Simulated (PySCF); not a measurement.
# C10H8Cl2Ti (triplet): open-shell or spin-flip excitations

Aim: compute the open-shell or spin-flip excitations of C10H8Cl2Ti (triplet) (`Cl[c-]12->[Ti+2]3456789(<-[cH]([cH]->3[cH]->41)[cH]->52)<-[cH]1[cH]->6[cH]->7[c-]->8(Cl)[cH]->91`).

Computed with PySCF 2.14.0 and routines of our own; the level stands in each step. Atoms count from 0.

## 1. The system as given

21 atoms, charge 0, multiplicity 3; geometry from: GFN1-xTB.

## 2. Open-shell or spin-flip excitations: unrestricted TDA CAM-B3LYP/def2-SVP Ti:def2-TZVP

The job: settings as JSON, then the geometry in Å.

```
{"job": {"kind": "uabs", "xc": "CAM-B3LYP", "basis": {"default": "def2-SVP", "Ti": "def2-TZVP"}, "nstates": 15, "tda": true, "pol": false}, "charge": 0, "multiplicity": 3}
Ti     0.014170    -0.067230     0.000050
C      0.812540     0.840950     1.822720
Cl     1.979290     2.097560     1.963980
C      1.096930    -0.548850     1.841810
C     -0.151870    -1.232970     1.835980
C     -1.190520    -0.263900     1.808850
C     -0.594660     1.028240     1.792910
H      2.072680    -0.993890     2.000720
H     -0.285560    -2.298200     1.991860
H     -2.248460    -0.466760     1.936520
H     -1.110010     1.974750     1.909980
C     -1.098830     0.394970    -1.825770
Cl    -2.698990     1.009670    -1.969970
C     -0.742840    -0.978130    -1.842250
C      0.679680    -1.042690    -1.834770
C      1.185910     0.284620    -1.808010
C      0.082210     1.182620    -1.794520
H     -1.423270    -1.806970    -1.997040
H      1.268250    -1.941240    -1.987420
H      2.225620     0.568310    -1.933750
H      0.127730     2.259130    -1.911880
```

With the program's defaults for keys left out, this is: unrestricted TDA CAM-B3LYP/def2-SVP Ti:def2-TZVP, vertical, gas phase, core orbitals frozen in the response.

Run with:

```sh
OMP_NUM_THREADS=2 python excited_run.py task.json out
```

This one command runs all jobs of the session in turn.

The program printed:

```text
coarse grid: 91664 points
cycle   1  E = -2154.9083234344  dE =  3.593e+00  |g| = 3.601e-01  |ddm| = 5.136e+00
cycle   2  E = -2154.9404606121  dE = -3.214e-02  |g| = 3.251e-01  |ddm| = 1.167e+00
cycle   3  E = -2154.9883726608  dE = -4.791e-02  |g| = 9.118e-02  |ddm| = 5.329e-01
cycle   4  E = -2154.9908810007  dE = -2.508e-03  |g| = 5.622e-02  |ddm| = 1.424e-01
cycle   5  E = -2154.9922549515  dE = -1.374e-03  |g| = 2.245e-02  |ddm| = 1.074e-01
cycle   6  E = -2154.9924905578  dE = -2.356e-04  |g| = 5.689e-03  |ddm| = 3.546e-02
cycle   7  E = -2154.9925238405  dE = -3.328e-05  |g| = 3.211e-03  |ddm| = 1.989e-02
cycle   8  E = -2154.9925347002  dE = -1.086e-05  |g| = 7.812e-04  |ddm| = 1.228e-02
cycle   9  E = -2154.9925354635  dE = -7.633e-07  |g| = 4.788e-04  |ddm| = 3.152e-03
final grid: 191808 points
cycle  10  E = -2154.9925268016  dE = -1.457e-07  |g| = 5.637e-04  |ddm| = 2.461e-03
cycle  11  E = -2154.9925268112  dE = -9.629e-09  |g| = 7.210e-04  |ddm| = 1.886e-03
cycle  12  E = -2154.9925270985  dE = -2.872e-07  |g| = 1.252e-04  |ddm| = 1.012e-03
cycle  13  E = -2154.9925271513  dE = -5.281e-08  |g| = 1.148e-04  |ddm| = 3.718e-04
cycle  14  E = -2154.9925272972  dE = -1.460e-07  |g| = 1.016e-04  |ddm| = 1.026e-03
cycle  15  E = -2154.9925274149  dE = -1.176e-07  |g| = 9.009e-05  |ddm| = 9.028e-04
cycle  16  E = -2154.9925276807  dE = -2.658e-07  |g| = 7.760e-05  |ddm| = 2.342e-03
cycle  17  E = -2154.9925279839  dE = -3.032e-07  |g| = 5.361e-05  |ddm| = 3.752e-03
cycle  18  E = -2154.9925281273  dE = -1.434e-07  |g| = 2.644e-05  |ddm| = 3.348e-03
cycle  19  E = -2154.9925281517  dE = -2.439e-08  |g| = 1.468e-05  |ddm| = 1.444e-03
cycle  20  E = -2154.9925281555  dE = -3.828e-09  |g| = 4.226e-06  |ddm| = 6.998e-04
cycle  21  E = -2154.9925281555  dE = -5.366e-11  |g| = 3.789e-06  |ddm| = 4.703e-05
converged SCF energy = -2154.9925281555

<S^2> of the reference = 2.0043 (exact 2.0000)

Excitations
state   eV       nm        f      <S^2>   main configurations
  1   0.1939   6394.2   0.00000   2.005   Ha->La 0.96  MC
  2   0.2500   4959.4   0.00000   2.005   H-1a->La 0.96  MC
  3   3.0629    404.8   0.00018   2.010   Ha->L+5a 0.53, H-1a->L+6a 0.19, H-1a->L+4a 0.13  MC
  4   3.0732    403.4   0.00000   2.009   H-1a->L+5a 0.40, Ha->L+6a 0.27, Ha->L+4a 0.18  MC
  5   3.4244    362.1   0.00020   2.005   H-1a->L+6a 0.34, Ha->L+5a 0.28, H-1a->L+4a 0.23  MC
  6   3.4421    360.2   0.00003   2.005   H-1a->L+5a 0.41, Ha->L+6a 0.25, Ha->L+4a 0.18  MC
  7   3.9076    317.3   0.00026   3.345   H-2a->La 0.84  LMCT
  8   4.0320    307.5   0.00004   3.170   H-3a->La 0.75, Hb->L+1b 0.12  LMCT
  9   4.0440    306.6   0.00388   2.215   Hb->Lb 0.50, Ha->L+2a 0.20, H-1a->L+3a 0.12  LMCT
 10   4.0736    304.4   0.00289   2.365   Hb->L+1b 0.34, H-1a->L+2a 0.27, H-3a->La 0.17, Ha->L+3a 0.10  MLCT
 11   4.1375    299.7   0.00010   2.224   H-1b->Lb 0.59, Hb->L+1b 0.20, H-1a->L+2a 0.08  LMCT
 12   4.1723    297.2   0.00084   2.205   H-1b->L+1b 0.50, Hb->Lb 0.17, Ha->L+2a 0.14  LMCT
 13   4.2776    289.8   0.00086   2.032   Ha->L+3a 0.56, H-1a->L+2a 0.29  MLCT
 14   4.3741    283.5   0.00124   2.595   Hb->L+2b 0.81  LMCT
 15   4.3875    282.6   0.00166   3.137   H-4a->La 0.78  LMCT
```

It took 2.7 min on 2 threads of Intel Xeon Platinum 8559C, shared host; peak memory 1.6 GiB.

Key values:

```
quantity  value
    ⟨S²⟩  2.004
```

Löwdin spin populations:

Ti0 1.67; C1 0.03; Cl2 0.01; C3 0.02; C4 0.04; C5 0.03; C6 0.02; H7 0.00; H8 0.00; H9 0.00; H10 0.00; C11 0.03; Cl12 0.01; C13 0.02; C14 0.04; C15 0.03; C16 0.02; H17 0.00; H18 0.00; H19 0.00; H20 0.00

## 3. Open-shell or spin-flip excitations: unrestricted TDA r2SCAN/def2-SVP Ti:def2-TZVP

The job, as its differences from that of step 2:

```diff
@@ -1,2 +1,2 @@
-{"job": {"kind": "uabs", "xc": "CAM-B3LYP", "basis": {"default": "def2-SVP", "Ti": "def2-TZVP"}, "nstates": 15, "tda": true, "pol": false}, "charge": 0, "multiplicity": 3}
+{"job": {"kind": "uabs", "xc": "r2SCAN", "basis": {"default": "def2-SVP", "Ti": "def2-TZVP"}, "nstates": 6, "tda": true}, "charge": 0, "multiplicity": 3}
 Ti     0.014170    -0.067230     0.000050
```

Level: unrestricted TDA r2SCAN/def2-SVP Ti:def2-TZVP, vertical, gas phase, core orbitals frozen in the response.

The program printed:

```text
coarse grid: 91664 points
cycle   1  E = -2154.7240247391  dE =  2.461e+00  |g| = 5.146e-01  |ddm| = 5.167e+00
cycle   2  E = -2154.2732480555  dE =  4.508e-01  |g| = 1.072e+00  |ddm| = 2.717e+00
cycle   3  E = -2154.7537523433  dE = -4.805e-01  |g| = 5.256e-01  |ddm| = 2.307e+00
cycle   4  E = -2154.8652462295  dE = -1.115e-01  |g| = 5.588e-02  |ddm| = 5.049e-01
cycle   5  E = -2154.8659297452  dE = -6.835e-04  |g| = 4.408e-02  |ddm| = 1.839e-01
cycle   6  E = -2154.8668508684  dE = -9.211e-04  |g| = 1.628e-02  |ddm| = 9.655e-02
cycle   7  E = -2154.8669882177  dE = -1.373e-04  |g| = 2.779e-03  |ddm| = 3.352e-02
cycle   8  E = -2154.8669940800  dE = -5.862e-06  |g| = 1.827e-03  |ddm| = 1.090e-02
final grid: 191808 points
cycle   9  E = -2154.8723022941  dE =  5.052e-06  |g| = 5.411e-03  |ddm| = 1.563e-02
cycle  10  E = -2154.8721587170  dE =  1.436e-04  |g| = 1.895e-02  |ddm| = 3.368e-02
cycle  11  E = -2154.8723144043  dE = -1.557e-04  |g| = 2.697e-03  |ddm| = 2.610e-02
cycle  12  E = -2154.8723181990  dE = -3.795e-06  |g| = 6.804e-04  |ddm| = 4.955e-03
cycle  13  E = -2154.8723188787  dE = -6.798e-07  |g| = 4.685e-04  |ddm| = 3.393e-03
cycle  14  E = -2154.8723201000  dE = -1.221e-06  |g| = 4.722e-04  |ddm| = 8.594e-03
cycle  15  E = -2154.8723215150  dE = -1.415e-06  |g| = 2.463e-04  |ddm| = 1.674e-02
cycle  16  E = -2154.8723216745  dE = -1.596e-07  |g| = 1.304e-04  |ddm| = 5.159e-03
cycle  17  E = -2154.8723217007  dE = -2.617e-08  |g| = 3.467e-05  |ddm| = 2.166e-03
cycle  18  E = -2154.8723217021  dE = -1.372e-09  |g| = 1.947e-05  |ddm| = 4.855e-04
cycle  19  E = -2154.8723217021  dE =  3.183e-12  |g| = 2.486e-05  |ddm| = 8.729e-05
converged SCF energy = -2154.8723217021

<S^2> of the reference = 2.0074 (exact 2.0000)

Excitations
state   eV       nm        f      <S^2>   main configurations
  1   0.3580   3463.2   0.00001   2.008   Ha->La 1.00  MC
  2   0.4228   2932.5   0.00000   2.008   H-1a->La 1.00  MC
  3   2.8449    435.8   0.00205   3.249   H-2a->La 0.96  LMCT
  4   3.0119    411.6   0.00079   3.202   H-3a->La 0.97  LMCT
  5   3.3397    371.2   0.00195   2.085   Hb->Lb 0.45, Ha->L+1a 0.32, Ha->L+3a 0.09  LMCT
  6   3.3841    366.4   0.00014   2.030   H-1a->L+1a 0.39, Ha->L+4a 0.21, H-1a->L+3a 0.19  MC
```

Run time: 3.1 min. Hardware: 2 threads of Intel Xeon Platinum 8559C, shared host; peak memory 1.1 GiB.

In short:

```
quantity  value
    ⟨S²⟩  2.007
```

## 4. Results

| quantity | value |
| --- | --- |
| lowest and brightest state of nearly pure spin, of 15 (step 2, unrestricted TDA CAM-B3LYP/def2-SVP Ti:def2-TZVP) | 0.19 eV; 4.28 eV, f = 0.001 |
| lowest and brightest state of nearly pure spin, of 6 (step 3, unrestricted TDA r2SCAN/def2-SVP Ti:def2-TZVP) | 0.36 eV; 3.34 eV, f = 0.002 |

In words: States whose ⟨S²⟩ lies well above the reference's are mixtures of spin states, an artefact of the unrestricted response, and are left out of the summary. The lowest state of nearly pure spin runs from 0.19 to 0.36 eV over the runs. The geometry comes from tight binding, which is rough for metal atoms, and these values hang on it.
